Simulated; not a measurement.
# Zr2SeS2: one candidate of a structure search

The task: take a trial cell of Zr2SeS2 to zero force and stress.

Computed with an electronic-structure code (DFT PBE, scalar-relativistic, plane waves, PAW, unless a step's input says otherwise).

**1. The system as given**

It takes space group P-6m2 (No. 187, hexagonal). The conventional cell has a = 4.210 Å, b = 4.210 Å, c = 8.232 Å, α = 90.00°, β = 90.00°, γ = 120.00°. Zr (site symmetry 3m) is surrounded by 6 S at 2.96 to 3.43 Å and 1 Zr at 3.38 Å and 3 Se at 3.43 Å. Se (site symmetry -6m2) has 3 S at 2.43 Å in its first shell of neighbours. Around S (site symmetry -6m2) lie 6 Zr at 2.96 Å. S (site symmetry -6m2) is surrounded by 3 Se at 2.43 Å.

As a file:

```
CELL_PARAMETERS angstrom
4.20962 0.00000 0.00000
-2.10481 3.64563 0.00000
0.00000 0.00000 8.23180
ATOMIC_POSITIONS crystal
Zr 0.00000 0.00000 0.70553
Zr 0.00000 0.00000 0.29447
Se 0.66667 0.33333 0.00000
S 0.66667 0.33333 0.50000
S 0.33333 0.66667 0.00000
```

A structure generator made this guess: species swapped into a database cell of Sr2ZnAs2 (P-6m2, No. 187), with Zr on the Sr sites, Se on the Zn sites and S on the As sites. Lengths come from tabulated atomic sizes and are only a guess.

**2. Probe: one point on a coarse mesh**

input.yaml

```yaml
crystal:
  lattice:
    - [4.20961552, 0.0, 0.0]
    - [-2.10480776, 3.64563398, 0.0]
    - [0.0, 0.0, 8.23179582]
  atoms:
    - { symbol: Zr, position: [0.0, 0.0, 0.70553398] }
    - { symbol: Zr, position: [0.0, 0.0, 0.29446602] }
    - { symbol: Se, position: [0.66666667, 0.33333333, 0.0] }
    - { symbol: S, position: [0.66666667, 0.33333333, 0.5] }
    - { symbol: S, position: [0.33333333, 0.66666667, 0.0] }
basis:
  ecutwfc: 420
kpoints:
  mp_grid: { grid: [6, 6, 2] }
hamiltonian:
  xc: pbe
scf:
  occupations: { method: gaussian, width: 0.1 }
  lower_state_search: "off"
output:
  forces: true
  stress: true
  eigenvalues: true
```

On the command line:

```
$ dft run input.yaml --threads 1 --pin off --max-ram 2560MiB --backend cpu --events-out ev --progress --plain --runs-dir out
```

Output, shortened:

```text
Warning: RAYON_NUM_THREADS=1 ignored (pool sized by the plan → 1); use --threads N
[...]
Pseudopotentials: kind: paw
Pseudopotential: Zr, paw, valence charge 12, recommended cutoff 420 eV (normal), Zr.paw
Pseudopotential: Se, paw, valence charge 16, recommended cutoff 420 eV (normal), Se.paw
Pseudopotential: S, paw, valence charge 6, recommended cutoff 420 eV (normal), S.paw
Functional definition: PBE
[...]
Crystal: 5 atoms, lattice volume = 126.331 Å³
Basis set: ecut = 420 eV, 2445 PW (Γ), exchange–correlation on 60×60×120 points (8 copies of the dense FFT grid, shifted against one another)
Bands: 32, of which v1, the nominal top of the filled ones, is band 26 counted from 1 (25 counted from 0)
Symmetry: 12 space group operations
[...]
SCF converged after 8 iterations
Free energy (F): -15639.849546 eV
[...]
E sigma→0 (E₀):  -15639.832670 eV
Entropy (-TS):   -0.033752 eV (-6.750 meV/atom)
Fermi energy:    9.418104 eV
[...]
--- Forces (eV/Å), atoms counted from 1 ---
  atom   1  Zr     0.00000000     0.00000000    -0.59386774
  atom   2  Zr     0.00000000     0.00000000     0.59386774
  atom   3  Se     0.00000000    -0.00000000     0.00000000
  atom   4  S      0.00000000     0.00000000     0.00000000
  atom   5  S      0.00000000     0.00000000     0.00000000
[...]
--- Stress (GPa, compression-positive) ---
       -6.014576       0.000000       0.000000
       -0.000000      -6.014576       0.000000
        0.000000       0.000000     -19.658827
  P = ⅓ Tr σ = -10.5627 GPa (-105.627 kbar)
--- Band table (eV; the first three rows and the last of 14) ---
[...]
```

Run time: 10 s. Hardware: 1 thread of Intel Xeon at 2.50GHz (Skylake/Cascade Lake), shared host; peak memory 0.39 GiB.

From the probe: pressure -10.6 GPa, largest force 0.59 eV/Å, gap on this mesh none (metal). A cheap, loose relaxation comes first.

**3. Rough relaxation on the coarse mesh**

Changes to input.yaml since step 2:

```diff
@@ -24 +24,6 @@
   eigenvalues: true
+relax:
+  adjacent_minimum: "off"
+  f_tol: 0.04
+  max_steps: 70
+  cell: { stress_tol: 0.4 }
```

On the command line:

```
$ dft run input.yaml --threads 1 --pin off --max-ram 2560MiB --backend cpu --events-out ev --progress --plain --runs-dir out
```

Output:

```text
Warning: RAYON_NUM_THREADS=1 ignored (pool sized by the plan → 1); use --threads N
Engine: dft, x86_64-unknown-linux-gnu
[... 5 set-up lines as earlier in the session ...]
  parameter kappa = 0.804
  parameter beta = 0.06672455060314922
  exchange = pbe_x(kappa = kappa, mu = beta*pi^2/3)
  correlation = pbe_c(beta = beta)
Crystal: 5 atoms, lattice volume = 126.331 Å³
Basis set: ecut = 420 eV, 2445 PW (Γ), exchange–correlation on 60×60×120 points (8 copies of the dense FFT grid, shifted against one another)
Bands: 32, of which v1, the nominal top of the filled ones, is band 26 counted from 1 (25 counted from 0)
[... 1 set-up line as earlier in the session ...]
Space group: P-6m2 (ITA 187), of the structure as read, at distance tolerance 5.0e-5 Å
k-points: 14 of 72 (time reversal used)
Non-local potential: Zr, projectors of the file, l = 0: 3, l = 1: 2, l = 2: 2, l = 3: 2
Non-local potential: Se, projectors of the file, l = 0: 2, l = 1: 2, l = 2: 3, l = 3: 1
Non-local potential: S, projectors of the file, l = 0: 2, l = 1: 2, l = 2: 2
PAW form: soft (Blöchl's): semilocal exchange-correlation on the pseudo side does not see the compensation charge
PAW one-centre angular grid: Zr, 590 points (default); XC on 64 Gauss nodes
PAW one-centre angular grid: Se, 590 points (default); XC on 64 Gauss nodes
PAW one-centre angular grid: S, 110 points (default); XC on 64 Gauss nodes
Initial density: superposition of atomic densities (neutral atoms: chi_scale 0, normalization atom), corrected by the library's trained network
Initial wavefunctions: pseudopotential atomic-orbital guess
Functional: x = pbe(κ = 0.804, μ = 0.2195149727645171), c = pbe(β = 0.06672455060314922)
SCF iter   1: F=—  HF=-15639.857574 eV  |F-HF|=—  |Δ(HF+E_count)|=         —  Δρ=4.93e-3  dr2=7.17e-2  ethr=1.77e-3  ⟨swp⟩=5.1  Hψ=1693  notcnv=0
preconditioner: auto → Kerker (q_TF=auto, 2.353 Å⁻¹)  [metal: Δε(μ)=0.060 eV  Ē_g=6.663 eV  σ=0.100 eV  W_gap=0.33  n_scr=36 (ndim 8)  ℏωp=16.8 eV  f_vac=0.000  D(μ)=6.99/eV (n_scr^D=68)]
SCF iter   2: F=—  HF=-15639.850868 eV  |F-HF|=—  |Δ(HF+E_count)|=   6.71e-3  Δρ=2.69e-3  dr2=2.11e-2  ethr=1.38e-4  ⟨swp⟩=1.0  Hψ=560  notcnv=0
SCF iter   3: F=—  HF=-15639.849579 eV  |F-HF|=—  |Δ(HF+E_count)|=   1.29e-3  Δρ=4.78e-4  dr2=4.50e-4  ethr=4.05e-5  ⟨swp⟩=2.1  Hψ=535  notcnv=0
SCF iter   4: F=—  HF=-15639.849528 eV  |F-HF|=—  |Δ(HF+E_count)|=   5.08e-5  Δρ=2.45e-4  dr2=9.52e-5  ethr=8.66e-7  ⟨swp⟩=2.0  Hψ=768  notcnv=0
SCF iter   5: F=—  HF=-15639.849543 eV  |F-HF|=—  |Δ(HF+E_count)|=   1.53e-5  Δρ=8.53e-5  dr2=1.49e-5  ethr=1.83e-7  ⟨swp⟩=2.0  Hψ=767  notcnv=0
SCF iter   6: F=—  HF=-15639.849546 eV  |F-HF|=—  |Δ(HF+E_count)|=   2.45e-6  Δρ=2.53e-5  dr2=1.33e-6  ethr=2.87e-8  ⟨swp⟩=2.6  Hψ=807  notcnv=0
SCF iter   7: F=—  HF=-15639.849546 eV  |F-HF|=—  |Δ(HF+E_count)|=   2.71e-7  Δρ=6.20e-6  dr2=1.27e-7  ethr=2.56e-9  ⟨swp⟩=2.1  Hψ=640  notcnv=0
SCF iter   8: F=-15639.849546 eV  HF=-15639.849546 eV  |F-HF|=8.57e-9  |Δ(HF+E_count)|=   6.65e-9  Δρ=1.77e-6  dr2=1.64e-8  ethr=1.92e-10  ⟨swp⟩=5.4  Hψ=1426  notcnv=0
SCF 1 converged in 8 iterations: F = -15639.849546 eV  dr2 = 1.64e-8
relax step   1: F+E_penalty+E_count = -15639.84954615 eV  Δ(F+E_penalty+E_count) = +0.000e0 eV  max|allowed force component| = 5.939e-1 eV/Å  Δτ_max = 0.0000 Å  P = -10.563 GPa  Ω = 126.331 Å³  (8 SCF iters, dr2 threshold 1.00e-7 eV, accepted)
Crystal: 5 atoms, lattice volume = 117.540 Å³
Basis set: ecut = 420 eV, 2289 PW (Γ), exchange–correlation on 60×60×120 points (8 copies of the dense FFT grid, shifted against one another)
Initial density: handed on by an earlier stage of this run
Initial wavefunctions: those handed on with the density
SCF iter   1: F=—  HF=-15640.895313 eV  |F-HF|=—  |Δ(HF+E_count)|=         —  Δρ=1.78e-2  dr2=2.43e0  ethr=3.10e-3  ⟨swp⟩=7.1  Hψ=1738  notcnv=0
preconditioner: auto → Kerker (q_TF=auto, 2.382 Å⁻¹)  [metal: Δε(μ)=0.047 eV  Ē_g=6.748 eV  σ=0.100 eV  W_gap=0.26  n_scr=34 (ndim 8)  ℏωp=17.5 eV  f_vac=0.000  D(μ)=4.90/eV (n_scr^D=36)]
SCF iter   2: F=—  HF=-15640.744324 eV  |F-HF|=—  |Δ(HF+E_count)|=   1.51e-1  Δρ=9.16e-3  dr2=7.35e-1  ethr=3.10e-3  ⟨swp⟩=1.0  Hψ=560  notcnv=0
SCF iter   3: F=—  HF=-15640.674754 eV  |F-HF|=—  |Δ(HF+E_count)|=   6.96e-2  Δρ=1.73e-3  dr2=1.42e-2  ethr=1.41e-3  ⟨swp⟩=2.1  Hψ=543  notcnv=0
SCF iter   4: F=—  HF=-15640.672691 eV  |F-HF|=—  |Δ(HF+E_count)|=   2.06e-3  Δρ=5.82e-4  dr2=1.51e-3  ethr=2.73e-5  ⟨swp⟩=1.5  Hψ=573  notcnv=0  defer=8
SCF iter   5: F=—  HF=-15640.672452 eV  |F-HF|=—  |Δ(HF+E_count)|=   2.40e-4  Δρ=2.16e-4  dr2=1.36e-4  ethr=2.91e-6  ⟨swp⟩=2.0  Hψ=780  notcnv=0  defer=8
SCF iter   6: F=—  HF=-15640.672336 eV  |F-HF|=—  |Δ(HF+E_count)|=   1.16e-4  Δρ=1.20e-4  dr2=3.45e-5  ethr=2.61e-7  ⟨swp⟩=2.0  Hψ=775  notcnv=0  defer=8
SCF iter   7: F=—  HF=-15640.672332 eV  |F-HF|=—  |Δ(HF+E_count)|=   3.73e-6  Δρ=3.87e-5  dr2=3.99e-6  ethr=6.63e-8  ⟨swp⟩=2.0  Hψ=776  notcnv=0  defer=8
SCF iter   8: F=-15640.672333 eV  HF=-15640.672333 eV  |F-HF|=7.42e-8  |Δ(HF+E_count)|=   8.13e-7  Δρ=1.20e-5  dr2=3.26e-7  ethr=9.62e-10  ⟨swp⟩=7.9  Hψ=2004  notcnv=0
SCF 2 converged in 8 iterations: F = -15640.672333 eV  dr2 = 3.26e-7
relax step   2: F+E_penalty+E_count = -15640.67233323 eV  Δ(F+E_penalty+E_count) = -8.228e-1 eV  max|allowed force component| = 2.755e-1 eV/Å  Δτ_max = 0.0375 Å  P = -8.205 GPa  Ω = 117.540 Å³  energy of the carried Pulay correction = +5.527e-4 eV  (8 SCF iters, dr2 threshold 5.00e-7 eV, accepted)
Crystal: 5 atoms, lattice volume = 109.588 Å³
Basis set: ecut = 420 eV, 2101 PW (Γ), exchange–correlation on 60×60×120 points (8 copies of the dense FFT grid, shifted against one another)
iter 1 solved again at ethr=2.25e-3 eV; its pass at ethr=3.10e-3 eV (dr2=1.17e0 eV) is discarded
SCF iter   1: F=—  HF=-15641.371843 eV  |F-HF|=—  |Δ(HF+E_count)|=         —  Δρ=1.40e-2  dr2=1.17e0  ethr=2.25e-3  ⟨swp⟩=1.0  Hψ=2353  notcnv=0
preconditioner: auto → Kerker (q_TF=auto, 2.410 Å⁻¹)  [metal: Δε(μ)=0.036 eV  Ē_g=7.148 eV  σ=0.100 eV  W_gap=0.20  n_scr=22 (ndim 8)  ℏωp=18.1 eV  f_vac=0.000  D(μ)=6.46/eV (n_scr^D=66)]
SCF iter   2: F=—  HF=-15641.284321 eV  |F-HF|=—  |Δ(HF+E_count)|=   8.75e-2  Δρ=7.52e-3  dr2=3.74e-1  ethr=2.25e-3  ⟨swp⟩=1.0  Hψ=448  notcnv=0
SCF iter   3: F=—  HF=-15641.242207 eV  |F-HF|=—  |Δ(HF+E_count)|=   4.21e-2  Δρ=1.65e-3  dr2=1.66e-2  ethr=7.20e-4  ⟨swp⟩=2.2  Hψ=929  notcnv=0  defer=3
SCF iter   4: F=—  HF=-15641.237397 eV  |F-HF|=—  |Δ(HF+E_count)|=   4.81e-3  Δρ=1.02e-3  dr2=3.71e-3  ethr=3.19e-5  ⟨swp⟩=2.0  Hψ=714  notcnv=0  defer=3
SCF iter   5: F=—  HF=-15641.236790 eV  |F-HF|=—  |Δ(HF+E_count)|=   6.07e-4  Δρ=3.20e-4  dr2=1.87e-4  ethr=7.13e-6  ⟨swp⟩=2.4  Hψ=661  notcnv=0  defer=3
SCF iter   6: F=—  HF=-15641.236668 eV  |F-HF|=—  |Δ(HF+E_count)|=   1.22e-4  Δρ=8.72e-5  dr2=1.68e-5  ethr=3.60e-7  ⟨swp⟩=2.0  Hψ=782  notcnv=0  defer=3
SCF iter   7: F=—  HF=-15641.236667 eV  |F-HF|=—  |Δ(HF+E_count)|=   6.40e-7  Δρ=2.60e-5  dr2=1.62e-6  ethr=3.23e-8  ⟨swp⟩=2.0  Hψ=553  notcnv=0  defer=3
SCF iter   8: F=-15641.236667 eV  HF=-15641.236667 eV  |F-HF|=9.74e-9  |Δ(HF+E_count)|=   2.85e-7  Δρ=7.14e-6  dr2=1.07e-7  ethr=9.62e-10  ⟨swp⟩=7.5  Hψ=2083  notcnv=0
SCF 3 converged in 8 iterations: F = -15641.236667 eV  dr2 = 1.07e-7
relax step   3: F+E_penalty+E_count = -15641.23666725 eV  Δ(F+E_penalty+E_count) = -5.643e-1 eV  max|allowed force component| = 2.177e-1 eV/Å  Δτ_max = 0.0063 Å  P = -4.615 GPa  Ω = 109.588 Å³  energy of the carried Pulay correction = +1.088e-3 eV  (8 SCF iters, dr2 threshold 5.00e-7 eV, accepted)
[... from here on, the SCF cycles and remarks between the steps are left out ...]
relax step   4: F+E_penalty+E_count = -15641.75354417 eV  Δ(F+E_penalty+E_count) = -5.169e-1 eV  max|allowed force component| = 8.857e-1 eV/Å  Δτ_max = 0.0976 Å  P = -3.297 GPa  Ω = 105.261 Å³  energy of the carried Pulay correction = +1.395e-3 eV  (8 SCF iters, dr2 threshold 5.00e-7 eV, accepted)
relax step   5: F+E_penalty+E_count = -15642.32223091 eV  Δ(F+E_penalty+E_count) = -5.687e-1 eV  max|allowed force component| = 1.074e0 eV/Å  Δτ_max = 0.1058 Å  P = -0.210 GPa  Ω = 100.164 Å³  energy of the carried Pulay correction = +1.772e-3 eV  (8 SCF iters, dr2 threshold 5.00e-7 eV, accepted)
relax step   6: F+E_penalty+E_count = -15642.80535023 eV  Δ(F+E_penalty+E_count) = -4.831e-1 eV  max|allowed force component| = 9.828e-1 eV/Å  Δτ_max = 0.1771 Å  P = +2.412 GPa  Ω = 97.259 Å³  energy of the carried Pulay correction = +1.994e-3 eV  (9 SCF iters, dr2 threshold 5.00e-7 eV, accepted)
relax step   7: F+E_penalty+E_count = -15643.05743155 eV  Δ(F+E_penalty+E_count) = -2.521e-1 eV  max|allowed force component| = 2.714e-1 eV/Å  Δτ_max = 0.1950 Å  P = +4.707 GPa  Ω = 97.837 Å³  energy of the carried Pulay correction = +1.949e-3 eV  (8 SCF iters, dr2 threshold 5.00e-7 eV, accepted)
relax step   8: F+E_penalty+E_count = -15643.02208921 eV  Δ(F+E_penalty+E_count) = +3.534e-2 eV  max|allowed force component| = 2.559e0 eV/Å  Δτ_max = 0.1995 Å  P = +5.125 GPa  Ω = 103.247 Å³  energy of the carried Pulay correction = +1.542e-3 eV  (7 SCF iters, dr2 threshold 5.00e-7 eV, rejected (line search))
relax step   9: F+E_penalty+E_count = -15643.19706884 eV  Δ(F+E_penalty+E_count) = -1.396e-1 eV  max|allowed force component| = 5.089e-1 eV/Å  Δτ_max = 0.0312 Å  P = +0.968 GPa  Ω = 101.970 Å³  energy of the carried Pulay correction = +1.636e-3 eV  (10 SCF iters, accepted)
relax step  10: F+E_penalty+E_count = -15643.23616150 eV  Δ(F+E_penalty+E_count) = -3.909e-2 eV  max|allowed force component| = 8.159e-2 eV/Å  Δτ_max = 0.0575 Å  P = +0.313 GPa  Ω = 104.514 Å³  energy of the carried Pulay correction = +1.449e-3 eV  (7 SCF iters, dr2 threshold 5.00e-7 eV, accepted)
relax step  11: F+E_penalty+E_count = -15643.23701177 eV  Δ(F+E_penalty+E_count) = -8.503e-4 eV  max|allowed force component| = 9.902e-2 eV/Å  Δτ_max = 0.0026 Å  P = -0.089 GPa  Ω = 105.147 Å³  energy of the carried Pulay correction = +1.403e-3 eV  (5 SCF iters, dr2 threshold 4.16e-7 eV, accepted)
relax step  12: F+E_penalty+E_count = -15643.23756605 eV  Δ(F+E_penalty+E_count) = -5.543e-4 eV  max|allowed force component| = 2.264e-2 eV/Å  Δτ_max = 0.0093 Å  P = +0.026 GPa  Ω = 105.304 Å³  energy of the carried Pulay correction = +1.392e-3 eV  (5 SCF iters, dr2 threshold 5.00e-7 eV, accepted)
Basis set: ecut = 420 eV, 2055 PW (Γ), exchange–correlation on 60×60×90 points (8 copies of the dense FFT grid, shifted against one another)
Initial wavefunctions: pseudopotential atomic-orbital guess (no wavefunctions were taken with the density)
iter 1 solved again at ethr=3.03e-8 eV; its pass at ethr=3.10e-3 eV (dr2=1.58e-5 eV) is discarded
SCF iter   1: F=—  HF=-15643.236588 eV  |F-HF|=—  |Δ(HF+E_count)|=         —  Δρ=3.43e-4  dr2=3.54e-6  ethr=3.03e-8  ⟨swp⟩=3.5  Hψ=3143  notcnv=0
preconditioner: auto → LDOS  [metal: Δε(μ)=0.079 eV  Ē_g=7.479 eV  σ=0.100 eV  W_gap=0.39  n_scr=22 (ndim 8)  ℏωp=18.5 eV  f_vac=0.020  D(μ)=3.44/eV (n_scr^D=22)  β→1.0]
SCF iter   2: F=—  HF=-15643.237029 eV  |F-HF|=—  |Δ(HF+E_count)|=   4.41e-4  Δρ=1.02e-5  dr2=9.50e-8  ethr=6.81e-9  ⟨swp⟩=2.0  Hψ=786  notcnv=0
SCF iter   3: F=—  HF=-15643.237029 eV  |F-HF|=—  |Δ(HF+E_count)|=   1.82e-7  Δρ=6.49e-6  dr2=6.13e-8  ethr=6.15e-12  ⟨swp⟩=7.0  Hψ=2158  notcnv=0
SCF iter   4: F=—  HF=-15643.237029 eV  |F-HF|=—  |Δ(HF+E_count)|=   5.01e-9  Δρ=2.45e-6  dr2=9.22e-9  ethr=1.18e-10  ⟨swp⟩=2.0  Hψ=776  notcnv=0
SCF iter   5: F=-15643.237029 eV  HF=-15643.237029 eV  |F-HF|=8.89e-10  |Δ(HF+E_count)|=   2.60e-9  Δρ=5.30e-7  dr2=5.38e-10  ethr=6.15e-12  ⟨swp⟩=4.0  Hψ=1554  notcnv=0
SCF 13 converged in 5 iterations: F = -15643.237029 eV  dr2 = 5.38e-10
relax step  13: F+E_penalty+E_count = -15643.23702852 eV  Δ(F+E_penalty+E_count) = +5.375e-4 eV  max|allowed force component| = 2.321e-2 eV/Å  Δτ_max = 0.0000 Å  P = +0.028 GPa  Ω = 105.304 Å³  stress off target by 5.03e-2 GPa  SCF on the basis re-selected at this cell (its energy is not comparable with the rows above)  (5 SCF iters)
basis re-selected at this cell: Δ(F+E_penalty+E_count) = +5.375e-4 eV, ΔP = +0.002 GPa vs the last step (what re-selecting the basis moved, of the pressure what is left beyond the Pulay correction that the steps carried, after the strain that the cell walked since its last selection, with what the two solves' SCF thresholds leave and, on support functions, any second-order correction that the steps lacked; it is no measure of the basis error at this ecutwfc). The dense FFT grid was sized anew with the basis: this SCF ran on 30×30×45 points, the steps before it on 30×30×60, so part of this shift can come from that change (see relax.cell in the input reference). This SCF's stress stands 5.03e-2 GPa from its target on what of the cell is left free (relax.cell.stress_tol is 4.00e-1 GPa) and its largest allowed force component is 2.32e-2 eV/Å (relax.f_tol is 4.00e-2 eV/Å): within both
SCF converged after 5 iterations
Free energy (F): -15643.237029 eV
Harris-Foulkes:  -15643.237029 eV  (|F-HF|=8.89e-10)
Internal energy: -15643.219841 eV  (E = F + TS)
E sigma→0 (E₀):  -15643.228435 eV
Entropy (-TS):   -0.017187 eV (-3.437 meV/atom)
Fermi energy:    11.881840 eV
--- Per-component energies (eV) ---
  E_band       = -570.028795
  E_kinetic    = 1000.862058
  E_local      = -4896.384150  (includes V_loc(G=0)·N_el)
  E_nonlocal   = -376.345169
  E_hartree    = 2155.809248
  E_xc         = -623.606445
  E_vxc        = -657.577037  (∫ρ·V_xc dr)
  E_paw        = -9020.317733  (= ΣΔE_a)
  E_vpaw       = 47.798211  (= ΣTr[D̂ρ^β])
  E_aug_tail   = -0.000533  (compensation charges beyond the density's cutoff)
  E_ewald      = -3883.237117
  E_smearing   = -0.017187  (= −TS)
  E_closure    = 0.000000  (closes the sum)
  Σ components = -15643.237029   (vs F -15643.237029, Δ=0.00e0)
--- Forces (eV/Å), atoms counted from 1 ---
  atom   1  Zr     0.00000000     0.00000000    -0.02320685
  atom   2  Zr     0.00000000     0.00000000     0.02320685
  atom   3  Se     0.00000000     0.00000000    -0.00000000
  atom   4  S      0.00000000     0.00000000    -0.00000000
  atom   5  S     -0.00000000    -0.00000000     0.00000000
  max |Σ_I F_I| component: 3.70e-17 eV/Å
--- Stress (GPa, compression-positive) ---
        0.016104      -0.000000       0.000000
       -0.000000       0.016104       0.000000
        0.000000       0.000000       0.050300
  P = ⅓ Tr σ = 0.0275 GPa (0.275 kbar)
--- Band table (eV; the first three rows and the last of 14) ---
  k-point 0: bands = ["-38.1581", "-38.0564", "-37.0999", "-37.0999", "-37.0146", "-37.0146", "-36.9833", "-16.4193", "-16.2743", "-16.2743", "-16.1623", "-16.1623", "-15.5767", "-5.0410", "-1.1318", "0.7853", "4.4079", "4.6291", "4.6291", "7.8951", "7.8951", "8.9549", "8.9863", "8.9863", "9.9063", "11.2401", "11.2401", "11.2900", "12.5959", "13.8264", "13.8264", "13.9809"]
  k-point 1: bands = ["-38.1538", "-38.0608", "-37.0999", "-37.0999", "-37.0146", "-37.0146", "-36.9833", "-16.3519", "-16.2676", "-16.2676", "-16.1692", "-16.1692", "-15.6539", "-5.0058", "-1.2666", "0.7356", "4.6593", "4.6593", "5.2907", "7.8984", "8.0564", "8.0564", "8.5339", "8.5339", "10.1800", "11.2965", "11.8585", "11.8585", "12.6013", "13.5339", "13.5339", "13.7428"]
  k-point 2: bands = ["-38.1577", "-38.0562", "-37.0999", "-37.0998", "-37.0146", "-37.0144", "-36.9833", "-16.4148", "-16.2904", "-16.2777", "-16.1718", "-16.1644", "-15.5757", "-4.8216", "-1.1306", "-0.0400", "4.4698", "4.6940", "5.4440", "7.8914", "8.0377", "8.3107", "8.7232", "9.2930", "10.2625", "10.6473", "11.5258", "12.6864", "12.9014", "13.5864", "13.6365", "13.9210"]
  k-point 13: bands = ["-38.1522", "-38.0598", "-37.0999", "-37.0990", "-37.0146", "-37.0136", "-36.9833", "-16.3298", "-16.3138", "-16.3092", "-16.1989", "-16.1945", "-15.6467", "-3.0933", "-2.9604", "-1.0046", "3.5672", "6.6922", "7.4114", "7.4605", "7.6167", "7.9541", "8.2953", "8.9901", "11.4696", "12.3705", "12.8258", "13.0944", "13.2199", "13.2920", "13.4828", "13.9347"]
--- Relaxed structure (12 steps of the walk, 11 accepted, 1 SCFs on fresh bases) ---
  F+E_penalty+E_count = -15643.23702852 eV   max|allowed force component| = 2.321e-2 eV/Å   (the final SCF, on the basis selected at the relaxed cell)
  cell:  # Å, volume = 105.3045 Å³
    - [4.339031878300056, -2.908386103529782e-33, 0.0]
    - [-2.169515939150028, 3.757711834438358, 0.0]
    - [0.0, 0.0, 6.458483322631412]
  atoms:
    - { symbol: Zr, position: [-5.181040782962698e-17, 1.480297370992096e-17, 0.7823336287134258] }
    - { symbol: Zr, position: [-5.181040782962698e-17, 1.480297370992096e-17, 0.21766637128657432] }
    - { symbol: Se, position: [0.6666666666666666, 0.3333333333333333, 0.0] }
    - { symbol: S, position: [0.6666666666666666, 0.3333333333333333, 0.5000000000000001] }
    - { symbol: S, position: [0.33333333333333326, 0.6666666666666667, 0.0] }
```

It took 2.5 min on 1 thread of Intel Xeon at 2.50GHz (Skylake/Cascade Lake), shared host; peak memory 0.42 GiB.

The steps of the relaxation:

| step | energy from step 1 (eV/cell) | largest force component (eV/Å) | pressure (GPa) | volume (Å³) |
| --- | --- | --- | --- | --- |
| 1 | 0.0000 | 0.5939 | -10.56 | 126.33 |
| 2 | -0.8228 | 0.2755 | -8.21 | 117.54 |
| 3 | -1.3871 | 0.2177 | -4.61 | 109.59 |
| 4 | -1.9040 | 0.8857 | -3.30 | 105.26 |
| 5 | -2.4727 | 1.0738 | -0.21 | 100.16 |
| 6 | -2.9558 | 0.9828 | 2.41 | 97.26 |
| 7 | -3.2079 | 0.2714 | 4.71 | 97.84 |
| 8 | -3.1725 | 2.5595 | 5.12 | 103.25 |
| 9 | -3.3475 | 0.5089 | 0.97 | 101.97 |
| 10 | -3.3866 | 0.0816 | 0.31 | 104.51 |
| 11 | -3.3875 | 0.0990 | -0.09 | 105.15 |
| 12 | -3.3880 | 0.0226 | 0.03 | 105.30 |
| 13 | -3.3875 | 0.0232 | 0.03 | 105.30 |

Step 1 is the start. Step 13 repeats the geometry before it on a plane-wave basis chosen anew for that cell, so its energy need not be comparable with the rows above. Step 8 was tried and not accepted.

|  | before | after | change |
| --- | --- | --- | --- |
| a (Å) | 4.210 | 4.339 | +3.1 % |
| b (Å) | 4.210 | 4.339 | +3.1 % |
| c (Å) | 8.232 | 6.458 | -21.5 % |
| volume (Å³/atom) | 25.27 | 21.06 | -16.6 % |
| shortest distance (Å) | 2.430 | 2.505 | +3.1 % |
| space group (0.01 Å) | P-6m2 | P-6m2 | same |

The run keeps the 12 symmetry operations of the start, so it could not have lowered the symmetry.

[end of part 1 of 3]
